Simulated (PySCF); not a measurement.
**IF: spin, charge, geometry and surroundings**

How does IF answer to another spin, charge, distance or environment?

The runs use PySCF 2.14.0; method and basis as typed in the scripts.

2 further runs of the same task are left out: 1 for a known fault of the program, 1 that didn't finish.

### 1 Where the work starts

IF: 2 atoms, charge 0, spin multiplicity 1.

Bond lengths: I1–F2 1.925 Å.

### 2 The base run

Input file input.py:

```python
from pyscf import gto, scf
from pyscf.geomopt.geometric_solver import optimize

mol = gto.M(
    atom='I 0 0 0; F 0 0 1.925',
    basis='def2-svpd',
    ecp={'I': 'def2-svpd'},
    charge=0,
    spin=0,
    verbose=4,
)
mf = scf.RHF(mol)
mf.kernel()
mol_eq = optimize(mf, maxsteps=30)
print('optimised geometry (angstrom)')
print(mol_eq.tostring('raw'))
print('orbital energies (hartree):', mf.mo_energy[..., max(0, mol.nelec[1]-3):mol.nelec[0]+3].round(4))
```

Run with:

```
$ OMP_NUM_THREADS=1 python input.py
```

Its log is not repeated here.

Base result: at the starting geometry E(SCF) = -395.966882 Eh, 10 cycles, optimised bond 1.915 Å in 4 steps; the optimisation lowers the energy by 0.002 eV.

### 3 Quintet (UHF)

Edit 1 changes spin (2S): 0 → 4; SCF type: RHF → UHF.

Input file input.py:

```python
from pyscf import gto, scf
from pyscf.geomopt.geometric_solver import optimize

mol = gto.M(
    atom='I 0 0 0; F 0 0 1.925',
    basis='def2-svpd',
    ecp={'I': 'def2-svpd'},
    charge=0,
    spin=4,
    verbose=4,
)
mf = scf.UHF(mol)
mf.kernel()
mol_eq = optimize(mf, maxsteps=30)
print('optimised geometry (angstrom)')
print(mol_eq.tostring('raw'))
print('orbital energies (hartree):', [e[max(0, n-3):n+3].round(4) for e, n in zip(mf.mo_energy, mol.nelec)])
```

Run with:

```
$ OMP_NUM_THREADS=1 python input.py
```

What it wrote:

```text
PySCF version 2.14.0

[INPUT] verbose = 4
[INPUT] num. atoms = 2
[INPUT] num. electrons = 34
[INPUT] charge = 0
[INPUT] spin (= nelec alpha-beta = 2S) = 4
[INPUT] symmetry False subgroup None
[INPUT] Mole.unit = angstrom
[INPUT] Symbol           X                Y                Z      unit          X                Y                Z       unit  Magmom
[INPUT]  1 I      0.000000000000   0.000000000000   0.000000000000 AA    0.000000000000   0.000000000000   0.000000000000 Bohr   0.0
[INPUT]  2 F      0.000000000000   0.000000000000   1.925000000000 AA    0.000000000000   0.000000000000   3.637722789788 Bohr   0.0

nuclear repulsion = 61.8518817958442
number of shells = 22
number of NR pGTOs = 103
number of NR cGTOs = 58
basis = def2-svpd
ecp = {'I': 'def2-svpd'}

******** <class 'pyscf.scf.uhf.UHF'> ********
method = UHF
initial guess = minao
damping factor = 0
level_shift factor = 0
DIIS = <class 'pyscf.scf.diis.CDIIS'>
diis_start_cycle = 1
diis_space = 8
diis_damp = 0
SCF conv_tol = 1e-09
SCF conv_tol_grad = None
SCF max_cycles = 50
direct_scf = True
direct_scf_tol = 1e-13
number electrons alpha = 19  beta = 15
Set gradient conv threshold to 3.16228e-05
init E= -363.61800664554

[... the frontier-level lines of each cycle are left out ...]

cycle= 1 E= -393.916755944946  delta_E= -30.3  |g|= 1.91  |ddm|= 5.61

cycle= 2 E= -394.459718263537  delta_E= -0.543  |g|= 1.64  |ddm|= 6.03

cycle= 3 E= -395.558915145952  delta_E= -1.1  |g|= 0.189  |ddm|= 5.43

cycle= 4 E= -395.603944699375  delta_E= -0.045  |g|= 0.122  |ddm|= 2.23

cycle= 5 E= -395.624805659994  delta_E= -0.0209  |g|= 0.0635  |ddm|= 1.46

cycle= 6 E= -395.642187270413  delta_E= -0.0174  |g|= 0.045  |ddm|= 1.69

cycle= 7 E= -395.653934391242  delta_E= -0.0117  |g|= 0.0144  |ddm|= 1.97

cycle= 8 E= -395.654951711804  delta_E= -0.00102  |g|= 0.00645  |ddm|= 0.408

cycle= 9 E= -395.655141718687  delta_E= -0.00019  |g|= 0.00213  |ddm|= 0.188

cycle= 10 E= -395.655166564345  delta_E= -2.48e-05  |g|= 0.000934  |ddm|= 0.0954

cycle= 11 E= -395.655172975578  delta_E= -6.41e-06  |g|= 0.000439  |ddm|= 0.0427

cycle= 12 E= -395.655174411844  delta_E= -1.44e-06  |g|= 0.000186  |ddm|= 0.013

cycle= 13 E= -395.65517466216  delta_E= -2.5e-07  |g|= 0.000114  |ddm|= 0.00536

cycle= 14 E= -395.655174765662  delta_E= -1.04e-07  |g|= 5.39e-05  |ddm|= 0.00493

cycle= 15 E= -395.655174780029  delta_E= -1.44e-08  |g|= 2.22e-05  |ddm|= 0.00152

cycle= 16 E= -395.655174781523  delta_E= -1.49e-09  |g|= 1.12e-05  |ddm|= 0.000206

cycle= 17 E= -395.655174781756  delta_E= -2.33e-10  |g|= 3.82e-06  |ddm|= 7.24e-05

Extra cycle  E= -395.655174781782  delta_E= -2.54e-11  |g|= 2.41e-06  |ddm|= 4.35e-05
converged SCF energy = -395.655174781782  <S^2> = 6.013285  2S+1 = 5.0053112
Create scanner for <class 'pyscf.grad.uhf.Gradients'>
Create scanner for <class 'pyscf.scf.uhf.UHF'>
input.py

Current date and time:

#|     Arguments passed to driver run_optimizer():      |#
logIni                    <dir>
maxiter                   30
----------------------------------------------------------
Custom engine selected.
Bonds will be generated from interatomic distances less than 1.20 times sum of covalent radii
6 internal coordinates being used (instead of 6 Cartesians)
Internal coordinate system (atoms numbered from 1):
Distance 1-2
Translation-X 1-2
Translation-Y 1-2
Translation-Z 1-2
Rotation-A 1-2
Rotation-B 1-2
Rotation-C 1-2
> ===== Optimization Info: ====
> Job type: Energy minimization
> Maximum number of optimization cycles: 30
> Initial / maximum trust radius (Angstrom): 0.100 / 0.300
> Convergence Criteria:
> Will converge when all 5 criteria are reached:
>  |Delta-E| < 1.00e-06
>  RMS-Grad  < 3.00e-04
>  Max-Grad  < 4.50e-04
>  RMS-Disp  < 1.20e-03
>  Max-Disp  < 1.80e-03
> === End Optimization Info ===

Geometry optimization cycle 1
Cartesian coordinates (Angstrom)
 Atom        New coordinates             dX        dY        dZ
   I   0.000000   0.000000   0.000000    0.000000  0.000000  0.000000
   F   0.000000   0.000000   1.925000    0.000000  0.000000  0.000000

WARN: Mole.unit (angstrom) is changed to Bohr

New geometry
   1 I      0.000000000000   0.000000000000   0.000000000000 AA    0.000000000000   0.000000000000   0.000000000000 Bohr
   2 F      0.000000000000   0.000000000000   1.925000000000 AA    0.000000000000   0.000000000000   3.637722789788 Bohr

******** <class 'pyscf.scf.hf.UHF_Scanner'> ********
method = UHF_Scanner
initial guess = minao
damping factor = 0
level_shift factor = 0
DIIS = <class 'pyscf.scf.diis.CDIIS'>
diis_start_cycle = 1
diis_space = 8
diis_damp = 0
SCF conv_tol = 1e-09
SCF conv_tol_grad = None
SCF max_cycles = 50
direct_scf = True
direct_scf_tol = 1e-13
number electrons alpha = 19  beta = 15
Set gradient conv threshold to 3.16228e-05
init E= -395.655174781782

cycle= 1 E= -395.655174781791  delta_E= -8.98e-12  |g|= 1.44e-06  |ddm|= 2.6e-05

Extra cycle  E= -395.655174781795  delta_E= -4.09e-12  |g|= 1.07e-06  |ddm|= 1.62e-05
converged SCF energy = -395.655174781795  <S^2> = 6.0132846  2S+1 = 5.005311

******** <class 'pyscf.grad.rhf.Gradients_Scanner'> for <class 'pyscf.scf.hf.UHF_Scanner'> ********
unit = Eh/Bohr
--------------- UHF_Scanner gradients ---------------
         x                y                z
0 I     0.0000000000     0.0000000000     0.0625860386
1 F    -0.0000000000    -0.0000000000    -0.0625860386
----------------------------------------------
cycle 1: E = -395.655174782  dE = -395.655  norm(grad) = 0.08851
Step    0 : Gradient = 6.259e-02/6.259e-02 (rms/max) Energy = -395.6551747818
Hessian Eigenvalues: 5.00000e-02 5.00000e-02 5.00000e-02 ... 5.00000e-02 5.00000e-02 1.83093e-01

Geometry optimization cycle 2
Cartesian coordinates (Angstrom)
 Atom        New coordinates             dX        dY        dZ
   I  -0.000000  -0.000000  -0.090443   -0.000000 -0.000000 -0.090443
   F   0.000000   0.000000   2.015443    0.000000  0.000000  0.090443
New geometry
   1 I     -0.000000000000  -0.000000000000  -0.090443175041 AA   -0.000000000000  -0.000000000000  -0.170912830663 Bohr
   2 F      0.000000000000   0.000000000000   2.015443175041 AA    0.000000000000   0.000000000000   3.808635620451 Bohr

******** <class 'pyscf.scf.hf.UHF_Scanner'> ********
method = UHF_Scanner
initial guess = minao
damping factor = 0
level_shift factor = 0
DIIS = <class 'pyscf.scf.diis.CDIIS'>
diis_start_cycle = 1
diis_space = 8
diis_damp = 0
SCF conv_tol = 1e-09
SCF conv_tol_grad = None
SCF max_cycles = 50
direct_scf = True
direct_scf_tol = 1e-13
number electrons alpha = 19  beta = 15
Set gradient conv threshold to 3.16228e-05
init E= -395.715582783549

cycle= 1 E= -395.662078034226  delta_E= 0.0535  |g|= 0.0417  |ddm|= 0.472

[... 182 lines left out ...]

cycle= 2 E= -395.695000161222  delta_E= -1.14e-07  |g|= 8.19e-05  |ddm|= 0.00265

cycle= 3 E= -395.695000225608  delta_E= -6.44e-08  |g|= 5.94e-05  |ddm|= 0.002

cycle= 4 E= -395.695000273882  delta_E= -4.83e-08  |g|= 3.47e-05  |ddm|= 0.00215

cycle= 5 E= -395.695000296626  delta_E= -2.27e-08  |g|= 6.02e-06  |ddm|= 0.00252

cycle= 6 E= -395.695000296839  delta_E= -2.14e-10  |g|= 2.09e-06  |ddm|= 0.000197

Extra cycle  E= -395.695000296846  delta_E= -6.25e-12  |g|= 1.18e-06  |ddm|= 1.06e-05
converged SCF energy = -395.695000296846  <S^2> = 6.0104204  2S+1 = 5.0041664

******** <class 'pyscf.grad.rhf.Gradients_Scanner'> for <class 'pyscf.scf.hf.UHF_Scanner'> ********
unit = Eh/Bohr
--------------- UHF_Scanner gradients ---------------
         x                y                z
0 I    -0.0000000000     0.0000000000     0.0000152084
1 F     0.0000000000    -0.0000000000    -0.0000152084
----------------------------------------------
cycle 14: E = -395.695000297  dE = -8.15169e-06  norm(grad) = 2.15079e-05
Step   13 : Displace = 5.987e-02/5.987e-02 (rms/max) Trust = 3.000e-01 (=) Grad = 1.521e-05/1.521e-05 (rms/max) E (change) = -395.6950002968 (-8.152e-06) Quality = 1.237
Hessian Eigenvalues: 1.90246e-04 5.00000e-02 5.00000e-02 ... 5.00000e-02 5.00000e-02 5.00000e-02

Geometry optimization cycle 15
Cartesian coordinates (Angstrom)
 Atom        New coordinates             dX        dY        dZ
   I   0.000000   0.000000  -1.882981    0.000000 -0.000000 -0.021151
   F  -0.000000  -0.000000   3.807981   -0.000000  0.000000  0.021151
New geometry
   1 I      0.000000000000   0.000000000000  -1.882981137976 AA    0.000000000000   0.000000000000  -3.558318648497 Bohr
   2 F     -0.000000000000  -0.000000000000   3.807981137975 AA   -0.000000000000  -0.000000000000   7.196041438282 Bohr

******** <class 'pyscf.scf.hf.UHF_Scanner'> ********
method = UHF_Scanner
initial guess = minao
damping factor = 0
level_shift factor = 0
DIIS = <class 'pyscf.scf.diis.CDIIS'>
diis_start_cycle = 1
diis_space = 8
diis_damp = 0
SCF conv_tol = 1e-09
SCF conv_tol_grad = None
SCF max_cycles = 50
direct_scf = True
direct_scf_tol = 1e-13
number electrons alpha = 19  beta = 15
Set gradient conv threshold to 3.16228e-05
init E= -395.694960253978

cycle= 1 E= -395.695000954713  delta_E= -4.07e-05  |g|= 5.29e-05  |ddm|= 0.00363

cycle= 2 E= -395.695000967014  delta_E= -1.23e-08  |g|= 2.64e-05  |ddm|= 0.000892

cycle= 3 E= -395.695000973553  delta_E= -6.54e-09  |g|= 1.89e-05  |ddm|= 0.000646

cycle= 4 E= -395.695000978234  delta_E= -4.68e-09  |g|= 1.13e-05  |ddm|= 0.00065

cycle= 5 E= -395.695000980695  delta_E= -2.46e-09  |g|= 1.99e-06  |ddm|= 0.00082

cycle= 6 E= -395.695000980723  delta_E= -2.81e-11  |g|= 6.72e-07  |ddm|= 7.56e-05

Extra cycle  E= -395.695000980725  delta_E= -1.88e-12  |g|= 3.81e-07  |ddm|= 4.07e-06
converged SCF energy = -395.695000980725  <S^2> = 6.0104198  2S+1 = 5.0041662

******** <class 'pyscf.grad.rhf.Gradients_Scanner'> for <class 'pyscf.scf.hf.UHF_Scanner'> ********
unit = Eh/Bohr
--------------- UHF_Scanner gradients ---------------
         x                y                z
0 I     0.0000000000     0.0000000000     0.0000020662
1 F    -0.0000000000    -0.0000000000    -0.0000020662
----------------------------------------------
cycle 15: E = -395.695000981  dE = -6.83879e-07  norm(grad) = 2.92211e-06
Step   14 : Displace = 2.115e-02/2.115e-02 (rms/max) Trust = 3.000e-01 (=) Grad = 2.066e-06/2.066e-06 (rms/max) E (change) = -395.6950009807 (-6.839e-07) Quality = 1.125
Hessian Eigenvalues: 1.64399e-04 5.00000e-02 5.00000e-02 ... 5.00000e-02 5.00000e-02 5.00000e-02

Geometry optimization cycle 16
Cartesian coordinates (Angstrom)
 Atom        New coordinates             dX        dY        dZ
   I   0.000000   0.000000  -1.886307    0.000000 -0.000000 -0.003325
   F  -0.000000  -0.000000   3.811307   -0.000000  0.000000  0.003325
New geometry
   1 I      0.000000000000   0.000000000000  -1.886306605337 AA    0.000000000000   0.000000000000  -3.564602871046 Bohr
   2 F     -0.000000000000  -0.000000000000   3.811306605336 AA   -0.000000000000  -0.000000000000   7.202325660831 Bohr

******** <class 'pyscf.scf.hf.UHF_Scanner'> ********
method = UHF_Scanner
initial guess = minao
damping factor = 0
level_shift factor = 0
DIIS = <class 'pyscf.scf.diis.CDIIS'>
diis_start_cycle = 1
diis_space = 8
diis_damp = 0
SCF conv_tol = 1e-09
SCF conv_tol_grad = None
SCF max_cycles = 50
direct_scf = True
direct_scf_tol = 1e-13
number electrons alpha = 19  beta = 15
Set gradient conv threshold to 3.16228e-05
init E= -395.694994744519

cycle= 1 E= -395.695000993695  delta_E= -6.25e-06  |g|= 8.24e-06  |ddm|= 0.000567

cycle= 2 E= -395.695000993993  delta_E= -2.97e-10  |g|= 4.08e-06  |ddm|= 0.000139

Extra cycle  E= -395.695000994117  delta_E= -1.24e-10  |g|= 3.11e-06  |ddm|= 7.67e-05
converged SCF energy = -395.695000994117  <S^2> = 6.0104198  2S+1 = 5.0041662

******** <class 'pyscf.grad.rhf.Gradients_Scanner'> for <class 'pyscf.scf.hf.UHF_Scanner'> ********
unit = Eh/Bohr
--------------- UHF_Scanner gradients ---------------
         x                y                z
0 I    -0.0000000000    -0.0000000000     0.0000000317
1 F     0.0000000000     0.0000000000    -0.0000000317
----------------------------------------------
cycle 16: E = -395.695000994  dE = -1.33915e-08  norm(grad) = 4.48827e-08
Step   15 : Displace = 3.325e-03/3.325e-03 (rms/max) Trust = 3.000e-01 (=) Grad = 3.174e-08/3.174e-08 (rms/max) E (change) = -395.6950009941 (-1.339e-08) Quality = 1.031
Hessian Eigenvalues: 1.61874e-04 5.00000e-02 5.00000e-02 ... 5.00000e-02 5.00000e-02 5.00000e-02

Geometry optimization cycle 17
Cartesian coordinates (Angstrom)
 Atom        New coordinates             dX        dY        dZ
   I   0.000000   0.000000  -1.886358    0.000000  0.000000 -0.000052
   F  -0.000000  -0.000000   3.811358   -0.000000 -0.000000  0.000052
New geometry
   1 I      0.000000000000   0.000000000000  -1.886358480366 AA    0.000000000000   0.000000000000  -3.564700900643 Bohr
   2 F     -0.000000000000  -0.000000000000   3.811358480365 AA   -0.000000000000  -0.000000000000   7.202423690428 Bohr

******** <class 'pyscf.scf.hf.UHF_Scanner'> ********
method = UHF_Scanner
initial guess = minao
damping factor = 0
level_shift factor = 0
DIIS = <class 'pyscf.scf.diis.CDIIS'>
diis_start_cycle = 1
diis_space = 8
diis_damp = 0
SCF conv_tol = 1e-09
SCF conv_tol_grad = None
SCF max_cycles = 50
direct_scf = True
direct_scf_tol = 1e-13
number electrons alpha = 19  beta = 15
Set gradient conv threshold to 3.16228e-05
init E= -395.695000896969

cycle= 1 E= -395.695000994199  delta_E= -9.72e-08  |g|= 2.55e-06  |ddm|= 5.95e-05

cycle= 2 E= -395.69500099425  delta_E= -5.05e-11  |g|= 2.03e-06  |ddm|= 4.47e-05

Extra cycle  E= -395.69500099428  delta_E= -3.04e-11  |g|= 1.61e-06  |ddm|= 3.5e-05
converged SCF energy = -395.69500099428  <S^2> = 6.0104197  2S+1 = 5.0041662

******** <class 'pyscf.grad.rhf.Gradients_Scanner'> for <class 'pyscf.scf.hf.UHF_Scanner'> ********
unit = Eh/Bohr
--------------- UHF_Scanner gradients ---------------
         x                y                z
0 I     0.0000000000     0.0000000000     0.0000000357
1 F    -0.0000000000    -0.0000000000    -0.0000000357
----------------------------------------------
cycle 17: E = -395.695000994  dE = -1.63709e-10  norm(grad) = 5.04168e-08
Step   16 : Displace = 5.188e-05/5.188e-05 (rms/max) Trust = 3.000e-01 (=) Grad = 3.565e-08/3.565e-08 (rms/max) E (change) = -395.6950009943 (-1.637e-10) Quality = 52.620
Hessian Eigenvalues: 1.61874e-04 5.00000e-02 5.00000e-02 ... 5.00000e-02 5.00000e-02 5.00000e-02
Converged! =D

    #| If this code has benefited your research, please support us by citing: |#
    #| Wang, L.-P.; Song, C.C. (2016) "Geometry optimization made simple with |#
    #| translation and rotation coordinates", J. Chem, Phys. 144, 214108.     |#
    #|                                     |#
optimised geometry (angstrom)
I           0.00000000        0.00000000       -1.88635848
F          -0.00000000       -0.00000000        3.81135848
orbital energies (hartree): [array([-0.5953, -0.4534, -0.12  ,  0.0402,  0.0402,  0.0617]), array([-0.6634, -0.6634, -0.6208, -0.1398, -0.1398, -0.0148])]
```

It took 23 s on 1 thread of Arm Neoverse V2, shared host.

Outcome: at the starting geometry E(SCF) = -395.655175 Eh (+8.4820 eV from the base), ⟨S²⟩ = 6.013, optimised bond 5.698 Å in 17 steps (a long, weak bond or none); the optimisation lowers the energy by 1.084 eV.


The steps of the relaxation:

| step | energy from step 1 (hartree) |
| --- | --- |
| 1 | 0.000000 |
| 2 | -0.010551 |
| 3 | -0.011764 |
| 4 | -0.013539 |
| 5 | -0.016609 |
| 6 | -0.021024 |
| 7 | -0.033904 |
| 8 | -0.035634 |
| 9 | -0.037231 |
| 10 | -0.038341 |
| 11 | -0.039289 |
| 12 | -0.039745 |
| 13 | -0.039817 |
| 14 | -0.039826 |
| 15 | -0.039826 |
| 16 | -0.039826 |
| 17 | -0.039826 |

The bond:

| bond | before (Å) | after (Å) | change (Å) |
| --- | --- | --- | --- |
| I1–F2 | 1.925 | 5.698 | +3.773 |

(Continued in part 2 of 4.)
